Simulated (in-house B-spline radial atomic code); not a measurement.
**Cf³⁺ in a hard spherical wall**

Wanted: the cost of confining Cf³⁺, radius by radius. More than one configuration is followed.

Method: scalar-relativistic (spin-free one-electron X2C) Hartree-Fock, spin-polarised, average of configuration, Fermi nucleus, basis-set limit. Code: in-house B-spline radial atomic code version 1.

## 1. What is computed

- element: californium (Z = 98)
- charge: +3
- electrons: 95
- configuration: [Rn] 5f9
- Hamiltonian: scalar-relativistic (X2C)
- nucleus: Fermi, rms radius 5.843 fm

Outer shells as boxes (Hund's rule):

[Rn] 5f9
```
[Rn] core
5f [↑↓][↑↓][↑ ][↑ ][↑ ][↑ ][↑ ]
```

Where spins are not typed, each open shell is filled with up spins first.

Settings of the run:

```ini
Z = 98
electrons = 95.0
configuration = [Rn] 5f9
hamiltonian = x2c
method = hf
spin_polarised = True
nucleus = fermi
rms_radius = 5.843482606682491
mass_number = 251
atomic_mass = 251.079587171
speed_of_light = 137.035999084
```

The reference is known from an earlier run: -32945.351463 hartree in all. Up to eight levels, counted from the top:

```csv
orbital,occupation,energy (eV),<r> (bohr)
5d up,5,-180.03,0.7789
5d down,5,-170.20,0.7737
6s up,1,-97.934,1.304
6s down,1,-93.069,1.323
6p up,3,-59.721,1.575
6p down,3,-56.324,1.614
5f up,7,-42.437,1.097
5f down,2,-37.323,1.132
```

## 2. Wall at 9.12 bohr, configuration [Rn] 5f9

Changes to the settings of step 1:

```diff
@@ -11 +11,2 @@
 speed_of_light = 137.035999084
+wall_radius = 9.12
```

Results of the run (chosen fields of its result record, rounded):

```text
{
  "status": "converged",
  "iterations": 12,
  "energy [hartree]": {"total": -32945.3514642, "kinetic": 41872.4799362, "nuclear": -86413.797019, "coulomb": 12133.5447554, "exact_exchange": -537.579136773},
  "orbitals [hartree, bohr; first row names the columns]": [
    ["name", "occ", "eps", "<r>"],
    ["1s up", 1.0, -4991.9961, 0.011409],
    ["1s down", 1.0, -4991.9961, 0.011409],
    ["2s up", 1.0, -964.16153, 0.050854],
    ["2s down", 1.0, -964.16075, 0.050854],
    ["2p up", 3.0, -790.43123, 0.048402],
    ["2p down", 3.0, -790.43045, 0.048402],
    ["3s up", 1.0, -252.52185, 0.13341],
    ["3s down", 1.0, -252.474, 0.1334],
    ["3p up", 3.0, -204.29977, 0.13853],
    ["3p down", 3.0, -204.24358, 0.13852],
    ["3d up", 5.0, -162.81421, 0.12782],
    ["3d down", 5.0, -162.7527, 0.12779],
    ["4s up", 1.0, -69.250041, 0.28852],
    ["4s down", 1.0, -69.221807, 0.28855],
    ["4p up", 3.0, -53.242121, 0.31127],
    ["4p down", 3.0, -53.217388, 0.31125],
    ["4d up", 5.0, -37.339966, 0.32372],
    ["4d down", 5.0, -37.31057, 0.3236],
    ["5s up", 1.0, -17.290552, 0.59537],
    ["5s down", 1.0, -17.119362, 0.59293],
    ["5p up", 3.0, -12.120377, 0.66808],
    ["5p down", 3.0, -11.882597, 0.66453],
    ["4f up", 7.0, -21.514837, 0.31502],
    ["4f down", 7.0, -21.438981, 0.3154],
    ["5d up", 5.0, -6.6161357, 0.77891],
    ["5d down", 5.0, -6.254768, 0.77371],
    ["6s up", 1.0, -3.5990122, 1.3038],
    ["6s down", 1.0, -3.4202156, 1.323],
    ["6p up", 3.0, -2.1947057, 1.5748],
    ["6p down", 3.0, -2.069873, 1.6139],
    ["5f up", 7.0, -1.5595146, 1.097],
    ["5f down", 2.0, -1.3715893, 1.1315]
  ],
  "sum_r [bohr^k]": {"-1": 935.9747, "1": 47.96882, "2": 48.82443},
  "energy_minus_base [hartree]": -9.02939064e-07
}
```

Wall time 0.58 s (1 thread, shared host).

energy_minus_base is the energy less that of the reference run.

## 3. Wall at 3.48 bohr, configuration [Rn] 5f9

Changes to the settings of step 2:

```diff
@@ -11,2 +11,2 @@
 speed_of_light = 137.035999084
-wall_radius = 9.12
+wall_radius = 3.48
```

Results of the run:

```text
{
  "status": "converged",
  "iterations": 10,
  "energy [hartree]": {"total": -32945.2116763, "kinetic": 41873.7970481, "nuclear": -86422.1637749, "coulomb": 12140.8780134, "exact_exchange": -537.722962881},
  "orbitals [hartree, bohr; first row names the columns]": [
    ["name", "occ", "eps", "<r>"],
    ["1s up", 1.0, -4991.9108, 0.011409],
    ["1s down", 1.0, -4991.911, 0.011409],
    ["2s up", 1.0, -964.07772, 0.050854],
    ["2s down", 1.0, -964.07701, 0.050854],
    ["2p up", 3.0, -790.34743, 0.048402],
    ["2p down", 3.0, -790.34676, 0.048402],
    ["3s up", 1.0, -252.43888, 0.13341],
    ["3s down", 1.0, -252.39121, 0.1334],
    ["3p up", 3.0, -204.21692, 0.13853],
    ["3p down", 3.0, -204.16096, 0.13852],
    ["3d up", 5.0, -162.73119, 0.12782],
    ["3d down", 5.0, -162.66985, 0.12779],
    ["4s up", 1.0, -69.168513, 0.28852],
    ["4s down", 1.0, -69.140504, 0.28856],
    ["4p up", 3.0, -53.160908, 0.31127],
    ["4p down", 3.0, -53.136401, 0.31126],
    ["4d up", 5.0, -37.258634, 0.32373],
    ["4d down", 5.0, -37.229399, 0.32361],
    ["5s up", 1.0, -17.212633, 0.59543],
    ["5s down", 1.0, -17.04205, 0.59298],
    ["5p up", 3.0, -12.043859, 0.66822],
    ["5p down", 3.0, -11.806544, 0.66464],
    ["4f up", 7.0, -21.433473, 0.31504],
    ["4f down", 7.0, -21.357805, 0.31541],
    ["5d up", 5.0, -6.5422618, 0.77955],
    ["5d down", 5.0, -6.1809187, 0.77433],
    ["6s up", 1.0, -3.5453311, 1.3033],
    ["6s down", 1.0, -3.3684857, 1.3213],
    ["6p up", 3.0, -2.137892, 1.545],
    ["6p down", 3.0, -2.0118685, 1.5739],
    ["5f up", 7.0, -1.492988, 1.0877],
    ["5f down", 2.0, -1.3063964, 1.1123]
  ],
  "sum_r [bohr^k]": {"-1": 936.0599, "1": 47.66178, "2": 47.43152},
  "energy_minus_base [hartree]": 0.139787046
}
```

Wall time 0.46 s (1 thread, shared host).

## 4. Wall at 1.89 bohr, configuration [Rn] 5f9

Changes to the settings of step 3:

```diff
@@ -11,2 +11,2 @@
 speed_of_light = 137.035999084
-wall_radius = 3.48
+wall_radius = 1.89
```

Results of the run:

```text
{
  "status": "converged",
  "iterations": 9,
  "energy [hartree]": {"total": -32931.0915368, "kinetic": 41947.0171329, "nuclear": -86662.4004833, "coulomb": 12326.0866062, "exact_exchange": -541.794792613},
  "orbitals [hartree, bohr; first row names the columns]": [
    ["name", "occ", "eps", "<r>"],
    ["1s up", 1.0, -4989.5022, 0.01141],
    ["1s down", 1.0, -4989.503, 0.01141],
    ["2s up", 1.0, -961.75584, 0.050855],
    ["2s down", 1.0, -961.75499, 0.050855],
    ["2p up", 3.0, -788.02266, 0.048404],
    ["2p down", 3.0, -788.02185, 0.048403],
    ["3s up", 1.0, -250.18707, 0.13343],
    ["3s down", 1.0, -250.13308, 0.13341],
    ["3p up", 3.0, -201.96987, 0.13855],
    ["3p down", 3.0, -201.90631, 0.13853],
    ["3d up", 5.0, -160.47261, 0.12785],
    ["3d down", 5.0, -160.40252, 0.12782],
    ["4s up", 1.0, -67.031075, 0.28868],
    ["4s down", 1.0, -66.99899, 0.28872],
    ["4p up", 3.0, -51.038323, 0.31154],
    ["4p down", 3.0, -51.010284, 0.31153],
    ["4d up", 5.0, -35.134147, 0.32432],
    ["4d down", 5.0, -35.100242, 0.32419],
    ["5s up", 1.0, -15.373549, 0.59933],
    ["5s down", 1.0, -15.176244, 0.59636],
    ["5p up", 3.0, -10.288225, 0.67632],
    ["5p down", 3.0, -10.012033, 0.67222],
    ["4f up", 7.0, -19.308154, 0.31595],
    ["4f down", 7.0, -19.22095, 0.3164],
    ["5d up", 5.0, -4.9024425, 0.79078],
    ["5d down", 5.0, -4.4875945, 0.78675],
    ["6s up", 1.0, -1.9053695, 1.12],
    ["6s down", 1.0, -1.7081908, 1.1255],
    ["6p up", 3.0, 0.1283465, 1.1661],
    ["6p down", 3.0, 0.2896711, 1.1724],
    ["5f up", 7.0, 0.17232909, 0.9537],
    ["5f down", 2.0, 0.38983055, 0.95607]
  ],
  "sum_r [bohr^k]": {"-1": 938.5171, "1": 43.88499, "2": 35.77657},
  "energy_minus_base [hartree]": 14.2599265
}
```

Run time: 0.48 s. Hardware: 1 thread, shared host.

## 5. Wall at 9.12 bohr, configuration [Xe] 4f14 5d10 5f10 6s2 6p5

Settings of the run:

```ini
Z = 98
electrons = 95.0
configuration = [Xe] 4f14 5d10 5f10 6s2 6p5
hamiltonian = x2c
method = hf
spin_polarised = True
nucleus = fermi
rms_radius = 5.843482606682491
mass_number = 251
atomic_mass = 251.079587171
speed_of_light = 137.035999084
wall_radius = 9.12
```

Results of the run:

```text
{
  "status": "converged",
  "iterations": 12,
  "energy [hartree]": {"total": -32944.5164578, "kinetic": 41870.7713681, "nuclear": -86420.3002466, "coulomb": 12142.2321394, "exact_exchange": -537.219718653},
  "orbitals [hartree, bohr; first row names the columns]": [
    ["name", "occ", "eps", "<r>"],
    ["1s up", 1.0, -4991.9259, 0.011409],
    ["1s down", 1.0, -4991.9224, 0.011409],
    ["2s up", 1.0, -964.06962, 0.050853],
    ["2s down", 1.0, -964.06755, 0.050853],
    ["2p up", 3.0, -790.34077, 0.048402],
    ["2p down", 3.0, -790.33673, 0.048402],
    ["3s up", 1.0, -252.40674, 0.13341],
    ["3s down", 1.0, -252.36706, 0.1334],
    ["3p up", 3.0, -204.18419, 0.13853],
    ["3p down", 3.0, -204.13683, 0.13852],
    ["3d up", 5.0, -162.69907, 0.12782],
    ["3d down", 5.0, -162.65024, 0.1278],
    ["4s up", 1.0, -69.137426, 0.28853],
    ["4s down", 1.0, -69.10977, 0.28856],
    ["4p up", 3.0, -53.130562, 0.31127],
    ["4p down", 3.0, -53.104783, 0.31128],
    ["4d up", 5.0, -37.228147, 0.32371],
    ["4d down", 5.0, -37.202209, 0.32362],
    ["5s up", 1.0, -17.166886, 0.59547],
    ["5s down", 1.0, -17.019905, 0.59377],
    ["5p up", 3.0, -11.997407, 0.66859],
    ["5p down", 3.0, -11.798604, 0.66642],
    ["4f up", 7.0, -21.398586, 0.31506],
    ["4f down", 7.0, -21.338019, 0.31537],
    ["5d up", 5.0, -6.4996593, 0.78122],
    ["5d down", 5.0, -6.2062407, 0.7751],
    ["5f up", 7.0, -1.4785749, 1.1218],
    ["5f down", 3.0, -1.3089988, 1.1455],
    ["6s up", 1.0, -3.5514606, 1.3138],
    ["6s down", 1.0, -3.2798764, 1.323],
    ["6p up", 3.0, -2.1719395, 1.5885],
    ["6p down", 2.0, -2.0064665, 1.6279]
  ],
  "sum_r [bohr^k]": {"-1": 936.041, "1": 47.80876, "2": 48.44032},
  "energy_minus_base [hartree]": 0.835005574
}
```

Wall time 0.63 s (1 thread, shared host).

## 6. Wall at 3.48 bohr, configuration [Xe] 4f14 5d10 5f10 6s2 6p5

Changes to the settings of step 5:

```diff
@@ -11,2 +11,2 @@
 speed_of_light = 137.035999084
-wall_radius = 9.12
+wall_radius = 3.48
```

Results of the run:

```text
{
  "status": "converged",
  "iterations": 10,
  "energy [hartree]": {"total": -32944.370174, "kinetic": 41872.0743294, "nuclear": -86429.365742, "coulomb": 12150.2902199, "exact_exchange": -537.368981318},
  "orbitals [hartree, bohr; first row names the columns]": [
    ["name", "occ", "eps", "<r>"],
    ["1s up", 1.0, -4991.8334, 0.011409],
    ["1s down", 1.0, -4991.8298, 0.011409],
    ["2s up", 1.0, -963.97797, 0.050853],
    ["2s down", 1.0, -963.97592, 0.050853],
    ["2p up", 3.0, -790.24916, 0.048402],
    ["2p down", 3.0, -790.24513, 0.048402],
    ["3s up", 1.0, -252.31541, 0.13341],
    ["3s down", 1.0, -252.27585, 0.1334],
    ["3p up", 3.0, -204.093, 0.13853],
    ["3p down", 3.0, -204.04578, 0.13852],
    ["3d up", 5.0, -162.60773, 0.12782],
    ["3d down", 5.0, -162.55907, 0.1278],
    ["4s up", 1.0, -69.047618, 0.28853],
    ["4s down", 1.0, -69.020017, 0.28857],
    ["4p up", 3.0, -53.041103, 0.31127],
    ["4p down", 3.0, -53.015364, 0.31128],
    ["4d up", 5.0, -37.138566, 0.32372],
    ["4d down", 5.0, -37.11271, 0.32362],
    ["5s up", 1.0, -17.08096, 0.59555],
    ["5s down", 1.0, -16.934244, 0.59384],
    ["5p up", 3.0, -11.913162, 0.66876],
    ["5p down", 3.0, -11.714562, 0.66662],
    ["4f up", 7.0, -21.308985, 0.31507],
    ["4f down", 7.0, -21.248596, 0.31538],
    ["5d up", 5.0, -6.4187639, 0.78199],
    ["5d down", 5.0, -6.1252633, 0.77578],
    ["5f up", 7.0, -1.4065848, 1.1091],
    ["5f down", 3.0, -1.2377861, 1.1225],
    ["6s up", 1.0, -3.4935407, 1.3133],
    ["6s down", 1.0, -3.2207925, 1.3217],
    ["6p up", 3.0, -2.1109906, 1.5568],
    ["6p down", 2.0, -1.9427918, 1.5837]
  ],
  "sum_r [bohr^k]": {"-1": 936.1333, "1": 47.47423, "2": 46.92258},
  "energy_minus_base [hartree]": 0.981289318
}
```

Run time: 0.5 s. Hardware: 1 thread, shared host.

(Part 1 of 2 ends here.)
